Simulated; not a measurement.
# ScGa2N3: one candidate of a structure search, part 4 of 4

The task: take a trial cell of ScGa2N3 to zero force and stress.

DFT PBE, scalar-relativistic, plane waves, PAW. The steps go on from the part before.

## 6. Final relaxation

The end of the coarse run is made exact in the group found at a tolerance of 0.06 Å and reduced to its primitive cell.

The input, input.yaml:

```yaml
crystal:
  lattice:
    - [3.0984965702, 0.0, 0.0]
    - [-1.5492482851, 2.6833767434, 0.0]
    - [0.0, 0.0, 7.4510196571]
  atoms:
    - { symbol: Sc, position: [0.0, 0.0, 0.5] }
    - { symbol: Ga, position: [0.6666666667, 0.3333333333, 0.8350387311] }
    - { symbol: Ga, position: [0.3333333333, 0.6666666667, 0.1649612689] }
    - { symbol: "N", position: [0.3333333333, 0.6666666667, 0.6741823021] }
    - { symbol: "N", position: [0.6666666667, 0.3333333333, 0.3258176979] }
    - { symbol: "N", position: [0.0, 0.0, 0.0] }
basis:
  ecutwfc: 420
kpoints:
  mp_grid: { grid: [12, 12, 4] }
hamiltonian:
  xc: pbe
scf:
  occupations: { method: gaussian, width: 0.02 }
output:
  forces: true
  stress: true
  eigenvalues: true
relax:
  adjacent_minimum: "off"
  f_tol: 0.01
  max_steps: 80
  cell: { stress_tol: 0.05 }
```

Run with:

```console
$ dft run input.yaml --threads 1 --pin off --max-ram 2560MiB --backend cpu --events-out ev --progress --plain --runs-dir out
```

Output:

```text
Warning: RAYON_NUM_THREADS=1 ignored (pool sized by the plan → 1); use --threads N
Engine: dft, aarch64-unknown-linux-gnu
Pseudopotentials: kind: paw
Pseudopotential: Sc, paw, valence charge 11, recommended cutoff 420 eV (normal), Sc.paw
Pseudopotential: Ga, paw, valence charge 13, recommended cutoff 420 eV (normal), Ga.paw
Pseudopotential: N, paw, valence charge 5, recommended cutoff 420 eV (normal), N.paw
Functional definition: PBE
  parameter kappa = 0.804
  parameter beta = 0.06672455060314922
  exchange = pbe_x(kappa = kappa, mu = beta*pi^2/3)
  correlation = pbe_c(beta = beta)
Crystal: 6 atoms, lattice volume = 61.951 Å³
Basis set: ecut = 420 eV, 1213 PW (Γ), exchange–correlation on 48×48×100 points (8 copies of the dense FFT grid, shifted against one another)
Bands: 32, of which v1, the nominal top of the filled ones, is band 26 counted from 1 (25 counted from 0)
Symmetry: 12 space group operations
Space group: P-3m1 (ITA 164), of the structure as read, at distance tolerance 4.0e-5 Å
k-points: 69 of 576
Non-local potential: Sc, projectors of the file, l = 0: 3, l = 1: 2, l = 2: 3, l = 3: 1
Non-local potential: Ga, projectors of the file, l = 0: 2, l = 1: 2, l = 2: 3, l = 3: 1
Non-local potential: N, projectors of the file, l = 0: 2, l = 1: 2, l = 2: 1
PAW form: soft (Blöchl's): semilocal exchange-correlation on the pseudo side does not see the compensation charge
PAW one-centre angular grid: Sc, 590 points (default); XC on 64 Gauss nodes
PAW one-centre angular grid: Ga, 590 points (default); XC on 64 Gauss nodes
PAW one-centre angular grid: N, 110 points (default); XC on 64 Gauss nodes
Initial density: superposition of atomic densities (neutral atoms: chi_scale 0, normalization atom), corrected by the library's trained network
Initial wavefunctions: pseudopotential atomic-orbital guess
Functional: x = pbe(κ = 0.804, μ = 0.2195149727645171), c = pbe(β = 0.06672455060314922)
SCF iter   1: F=—  HF=-10857.421308 eV  |F-HF|=—  |Δ(HF+E_count)|=         —  Δρ=4.24e-3  dr2=4.38e-2  ethr=1.77e-3  ⟨swp⟩=6.7  Hψ=9554  notcnv=0  defer=1
preconditioner: auto → Resta (q_TF=auto, 2.650 Å⁻¹)  ε∞=5.4  [insulator: Δε(μ)=1.287 eV  Ē_g=15.882 eV  σ=0.020 eV  W_gap=1.00  n_scr=24 (ndim 8)  ℏωp=33.4 eV  f_vac=0.000  D(μ)=0.00/eV (n_scr^D=0)  ε∞_Penn≈5.4]
SCF iter   2: F=—  HF=-10857.413987 eV  |F-HF|=—  |Δ(HF+E_count)|=   7.32e-3  Δρ=1.97e-3  dr2=4.02e-3  ethr=8.42e-5  ⟨swp⟩=2.0  Hψ=3084  notcnv=0  defer=90
SCF iter   3: F=—  HF=-10857.413145 eV  |F-HF|=—  |Δ(HF+E_count)|=   8.42e-4  Δρ=7.70e-4  dr2=9.23e-4  ethr=7.72e-6  ⟨swp⟩=2.0  Hψ=3010  notcnv=0  defer=90
SCF iter   4: F=—  HF=-10857.412911 eV  |F-HF|=—  |Δ(HF+E_count)|=   2.34e-4  Δρ=2.83e-4  dr2=5.77e-5  ethr=1.77e-6  ⟨swp⟩=3.0  Hψ=4058  notcnv=0  defer=90
SCF iter   5: F=—  HF=-10857.412889 eV  |F-HF|=—  |Δ(HF+E_count)|=   2.18e-5  Δρ=1.02e-4  dr2=8.31e-6  ethr=1.11e-7  ⟨swp⟩=2.0  Hψ=3638  notcnv=0  defer=90
SCF iter   6: F=—  HF=-10857.412887 eV  |F-HF|=—  |Δ(HF+E_count)|=   2.11e-6  Δρ=4.03e-5  dr2=7.82e-7  ethr=1.60e-8  ⟨swp⟩=2.0  Hψ=3611  notcnv=0  defer=90
SCF iter   7: F=-10857.412887 eV  HF=-10857.412887 eV  |F-HF|=8.91e-9  |Δ(HF+E_count)|=   4.11e-8  Δρ=1.13e-5  dr2=6.67e-8  ethr=1.92e-10  ⟨swp⟩=8.6  Hψ=9312  notcnv=0
SCF 1 converged in 7 iterations: F = -10857.412887 eV  dr2 = 6.67e-8
relax step   1: F+E_penalty+E_count = -10857.41288665 eV  Δ(F+E_penalty+E_count) = +0.000e0 eV  max|allowed force component| = 6.321e-3 eV/Å  Δτ_max = 0.0000 Å  P = +0.051 GPa  Ω = 61.951 Å³  (7 SCF iters, dr2 threshold 1.00e-7 eV, accepted)
Crystal: 6 atoms, lattice volume = 61.963 Å³
Initial density: handed on by an earlier stage of this run
Initial wavefunctions: those handed on with the density
iter 1 solved again at ethr=7.03e-9 eV; its pass at ethr=3.10e-3 eV (dr2=3.66e-6 eV) is discarded
SCF iter   1: F=—  HF=-10857.412861 eV  |F-HF|=—  |Δ(HF+E_count)|=         —  Δρ=1.05e-4  dr2=3.61e-6  ethr=7.03e-9  ⟨swp⟩=2.0  Hψ=10991  notcnv=0
preconditioner: auto → Resta (q_TF=auto, 2.650 Å⁻¹)  ε∞=5.4  [insulator: Δε(μ)=1.362 eV  Ē_g=15.956 eV  σ=0.020 eV  W_gap=1.00  n_scr=24 (ndim 8)  ℏωp=33.4 eV  f_vac=0.000  D(μ)=0.00/eV (n_scr^D=0)  ε∞_Penn≈5.4]
SCF iter   2: F=—  HF=-10857.412852 eV  |F-HF|=—  |Δ(HF+E_count)|=   9.39e-6  Δρ=5.15e-5  dr2=8.85e-7  ethr=6.94e-9  ⟨swp⟩=2.0  Hψ=2773  notcnv=0
SCF iter   3: F=—  HF=-10857.412851 eV  |F-HF|=—  |Δ(HF+E_count)|=   1.68e-7  Δρ=1.76e-5  dr2=1.89e-7  ethr=1.70e-9  ⟨swp⟩=2.8  Hψ=3784  notcnv=0
SCF iter   4: F=-10857.412851 eV  HF=-10857.412851 eV  |F-HF|=6.95e-9  |Δ(HF+E_count)|=   3.95e-8  Δρ=4.34e-6  dr2=1.37e-8  ethr=3.18e-11  ⟨swp⟩=3.0  Hψ=8368  notcnv=0
SCF 2 converged in 4 iterations: F = -10857.412851 eV  dr2 = 1.37e-8
relax step   2: F+E_penalty+E_count = -10857.41285135 eV  Δ(F+E_penalty+E_count) = +3.529e-5 eV  max|allowed force component| = 1.917e-3 eV/Å  Δτ_max = 0.0004 Å  P = +0.016 GPa  Ω = 61.963 Å³  energy of the carried Pulay correction = -3.913e-5 eV  (4 SCF iters, dr2 threshold 1.66e-8 eV, accepted)
Initial wavefunctions: pseudopotential atomic-orbital guess (no wavefunctions were taken with the density)
iter 1 solved again at ethr=5.23e-9 eV; its pass at ethr=3.10e-3 eV (dr2=2.72e-6 eV) is discarded
SCF iter   1: F=—  HF=-10857.412900 eV  |F-HF|=—  |Δ(HF+E_count)|=         —  Δρ=5.00e-6  dr2=1.45e-8  ethr=5.23e-9  ⟨swp⟩=3.2  Hψ=15491  notcnv=0
preconditioner: auto → Resta (q_TF=auto, 2.650 Å⁻¹)  ε∞=5.4  [insulator: Δε(μ)=1.363 eV  Ē_g=15.956 eV  σ=0.020 eV  W_gap=1.00  n_scr=24 (ndim 8)  ℏωp=33.4 eV  f_vac=0.000  D(μ)=0.00/eV (n_scr^D=0)  ε∞_Penn≈5.4]
SCF iter   2: F=—  HF=-10857.412891 eV  |F-HF|=—  |Δ(HF+E_count)|=   8.62e-6  Δρ=2.57e-6  dr2=5.76e-9  ethr=2.78e-11  ⟨swp⟩=2.0  Hψ=3989  notcnv=0
SCF iter   3: F=—  HF=-10857.412891 eV  |F-HF|=—  |Δ(HF+E_count)|=  4.07e-10  Δρ=1.24e-6  dr2=1.08e-9  ethr=1.11e-11  ⟨swp⟩=2.0  Hψ=3468  notcnv=0
SCF iter   4: F=-10857.412891 eV  HF=-10857.412891 eV  |F-HF|=3.64e-12  |Δ(HF+E_count)|=  1.78e-10  Δρ=3.92e-7  dr2=4.11e-11  ethr=1.00e-12  ⟨swp⟩=3.0  Hψ=8941  notcnv=0
SCF 3 converged in 4 iterations: F = -10857.412891 eV  dr2 = 4.11e-11
relax step   3: F+E_penalty+E_count = -10857.41289105 eV  Δ(F+E_penalty+E_count) = -3.970e-5 eV  max|allowed force component| = 1.879e-3 eV/Å  Δτ_max = 0.0000 Å  P = +0.017 GPa  Ω = 61.963 Å³  stress off target by 4.26e-2 GPa  SCF on the basis re-selected at this cell (its energy is not comparable with the rows above)  (4 SCF iters)
basis re-selected at this cell: Δ(F+E_penalty+E_count) = -3.970e-5 eV, ΔP = +0.001 GPa vs the last step (what re-selecting the basis moved, of the pressure what is left beyond the Pulay correction that the steps carried, after the strain that the cell walked since its last selection, with what the two solves' SCF thresholds leave and, on support functions, any second-order correction that the steps lacked; it is no measure of the basis error at this ecutwfc). This SCF's stress stands 4.26e-2 GPa from its target on what of the cell is left free (relax.cell.stress_tol is 5.00e-2 GPa) and its largest allowed force component is 1.88e-3 eV/Å (relax.f_tol is 1.00e-2 eV/Å): within both
SCF converged after 4 iterations
Free energy (F): -10857.412891 eV
Harris-Foulkes:  -10857.412891 eV  (|F-HF|=3.64e-12)
Internal energy: -10857.412891 eV  (E = F + TS)
E sigma→0 (E₀):  -10857.412891 eV
Fermi energy:    13.185643 eV
--- Per-component energies (eV) ---
  E_band       = -22.715694
  E_kinetic    = 888.186004
  E_local      = -4280.465222  (includes V_loc(G=0)·N_el)
  E_nonlocal   = 1078.889918
  E_hartree    = 1893.485315
  E_xc         = -423.075293
  E_vxc        = -475.746228  (∫ρ·V_xc dr)
  E_paw        = -5329.150303  (= ΣΔE_a)
  E_vpaw       = -1020.550759  (= ΣTr[D̂ρ^β])
  E_aug_tail   = -0.000014  (compensation charges beyond the density's cutoff)
  E_ewald      = -4685.283296
  E_smearing   = -0.000000  (= −TS)
  E_closure    = -0.000000  (closes the sum)
  Σ components = -10857.412891   (vs F -10857.412891, Δ=0.00e0)
--- Forces (eV/Å), atoms counted from 1 ---
  atom   1  Sc    -0.00000000    -0.00000000     0.00000000
  atom   2  Ga     0.00000000    -0.00000000     0.00187875
  atom   3  Ga    -0.00000000     0.00000000    -0.00187875
  atom   4  N     -0.00000000     0.00000000     0.00028751
  atom   5  N      0.00000000    -0.00000000    -0.00028751
  atom   6  N      0.00000000     0.00000000     0.00000000
  max |Σ_I F_I| component: 2.31e-18 eV/Å
--- Stress (GPa, compression-positive) ---
        0.042563       0.000000       0.000000
       -0.000000       0.042563      -0.000000
        0.000000      -0.000000      -0.033161
  P = ⅓ Tr σ = 0.0173 GPa (0.173 kbar)
--- Band table (eV; the first three rows and the last of 69) ---
  k-point 0: bands = ["-35.7675", "-14.5819", "-14.1543", "-14.1543", "-3.5573", "-1.8396", "-1.5334", "-1.5334", "-1.4822", "-1.4479", "-1.4479", "-1.4037", "-1.4037", "-1.3227", "-1.3185", "-1.3185", "-1.2812", "6.7862", "7.7177", "10.6021", "10.6021", "12.1018", "12.1018", "12.3271", "12.3271", "12.4078", "14.6117", "15.9529", "15.9529", "16.1943", "17.9619", "17.9706"]
  k-point 1: bands = ["-35.7675", "-14.5819", "-14.1543", "-14.1543", "-3.4636", "-2.1893", "-1.5341", "-1.5341", "-1.5023", "-1.4613", "-1.4473", "-1.4473", "-1.4032", "-1.4032", "-1.3190", "-1.3190", "-0.8113", "6.1569", "8.6777", "10.6045", "10.6045", "11.6188", "12.1247", "12.1247", "12.2924", "12.2924", "15.2402", "15.9618", "15.9618", "16.2636", "17.6500", "17.8215"]
  k-point 2: bands = ["-35.7675", "-14.5820", "-14.1543", "-14.1543", "-3.3333", "-2.4890", "-1.5346", "-1.5346", "-1.5115", "-1.4663", "-1.4467", "-1.4467", "-1.4026", "-1.4026", "-1.3196", "-1.3196", "-0.5698", "5.7951", "9.8551", "10.4715", "10.6072", "10.6072", "12.1643", "12.1643", "12.2416", "12.2416", "15.9706", "15.9706", "16.0341", "16.0994", "17.4004", "17.5713"]
  k-point 68: bands = ["-35.6703", "-14.5909", "-14.5909", "-14.3862", "-2.4196", "-2.0765", "-2.0765", "-1.4642", "-1.4642", "-1.4408", "-1.4197", "-1.3799", "-1.3080", "-1.3080", "0.3381", "0.3381", "0.6666", "6.1779", "6.1779", "7.6400", "8.1857", "8.1857", "9.8967", "10.3374", "10.3374", "11.4945", "16.3030", "16.3030", "16.8386", "16.9922", "16.9922", "20.0396"]
--- Relaxed structure (2 steps of the walk, 2 accepted, 1 SCFs on fresh bases) ---
  F+E_penalty+E_count = -10857.41289105 eV   max|allowed force component| = 1.879e-3 eV/Å   (the final SCF, on the basis selected at the relaxed cell)
  cell:  # Å, volume = 61.9628 Å³
    - [3.0983484567630493, 0.0, 0.0]
    - [-1.5491742283815246, 2.683248473333112, -4.7889919542745514e-34]
    - [0.0, -1.3297750037228161e-33, 7.453153479900196]
  atoms:
    - { symbol: Sc, position: [1.3245054336763324e-35, -8.473157192996413e-36, 0.5000000000000001] }
    - { symbol: Ga, position: [0.6666666666666666, 0.3333333333333333, 0.8349848237082509] }
    - { symbol: Ga, position: [0.3333333333333333, 0.6666666666666666, 0.1650151762917493] }
    - { symbol: N, position: [0.3333333333333333, 0.6666666666666666, 0.6741363253191459] }
    - { symbol: N, position: [0.6666666666666666, 0.3333333333333333, 0.32586367468085414] }
    - { symbol: N, position: [2.460617682555684e-35, 6.479473147585484e-36, 0.0] }
```

It took 21 s on 1 thread of Arm Neoverse V2, shared host; peak memory 0.41 GiB.

The steps of the relaxation:

```csv
step,E - E(step 1) (eV/cell),largest force component (eV/Å),pressure (GPa),volume (Å³)
1,0.0000,0.0063,0.05,61.95
2,0.0000,0.0019,0.02,61.96
3,0.0000,0.0019,0.02,61.96
```

Step 1 is the start. Step 3 repeats the geometry before it on a plane-wave basis chosen anew for that cell, so its energy need not be comparable with the rows above.

|  | before | after | change |
| --- | --- | --- | --- |
| a (Å) | 3.098 | 3.098 | 0.0 % |
| b (Å) | 3.098 | 3.098 | 0.0 % |
| c (Å) | 7.451 | 7.453 | 0.0 % |
| volume (Å³/atom) | 10.33 | 10.33 | 0.0 % |
| shortest distance (Å) | 2.153 | 2.153 | 0.0 % |
| space group (0.01 Å) | P-3m1 | P-3m1 | same |

Forces and stress were held to the start's 12 operations: a distortion of lower symmetry was not tested.

## 7. What came out

This closing draws on all 4 parts. Changes of volume or cell count from the first structure of part 1.

| quantity | value |
| --- | --- |
| symmetry at the end (tolerance 0.02 Å) | space group P-3m1 (No. 164) |
| conventional cell | a = 3.098 Å, b = 3.098 Å, c = 7.453 Å, α = 90.00°, β = 90.00°, γ = 120.00° |
| volume | 10.33 Å³/atom |
| energy over the elements (uncorrected; H, N, O, F and Cl as molecules) | -0.59 eV/atom |
| gap on the mesh | 1.36 eV |

**Reading.** The space group P-3m1 (No. 164) is kept, and the volume per atom shrinks by 28.3 % from the first guess. It lies below the elements, which doesn't yet make it stable: competing phases were not computed in this session. No finished test with a distortion of lower symmetry is shown, so the end may be a saddle point. Other magnetic orders were not searched.
